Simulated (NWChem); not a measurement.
System: C₄N₄O₄Si; SMILES O=C=N[Si](N=C=O)(N=C=O)N=C=O

The following NWChem deck was run.

```
start job
memory heap 200 mb stack 900 mb global 1100 mb
geometry units angstroms noautosym nocenter noautoz
  O      2.362863     2.362863     2.362356
  C      1.682531     1.682531     1.682273
  N      0.983520     0.983520     0.983558
  Si     0.000000     0.000000     0.000000
  N      0.983520    -0.983520    -0.983558
  C      1.682531    -1.682531    -1.682273
  O      2.362863    -2.362863    -2.362356
  N     -0.983520     0.983520    -0.983558
  C     -1.682531     1.682531    -1.682273
  O     -2.362863     2.362863    -2.362356
  N     -0.983520    -0.983520     0.983558
  C     -1.682531    -1.682531     1.682273
  O     -2.362863    -2.362863     2.362356
end
basis spherical
  * library def2-svp
end
dft
  xc b3lyp
  iterations 150
  semidirect filesize 400000000
end
cosmo
  do_cosmo_smd true
  solvent acetntrl
end
task dft energy
```

The geometry was optimised at PBE-D3(BJ)/def2-SVP. No frequency run checked for a minimum. Solvent: acetonitrile.

Level: B3LYP/def2-SVP with SMD (1 M gas to 1 M solution), gas-phase geometry. Reactions with the solvent are ignored.

Task: Give the results of this calculation. (B3LYP/def2-SVP, SMD on the gas-phase geometry.) Quantities: solvation free energy (kcal/mol); cavity-dispersion-structure term (kcal/mol).

Result: The solvation free energy (kcal/mol) is -1.9. The cavity-dispersion-structure term (kcal/mol) comes out as 3.0.
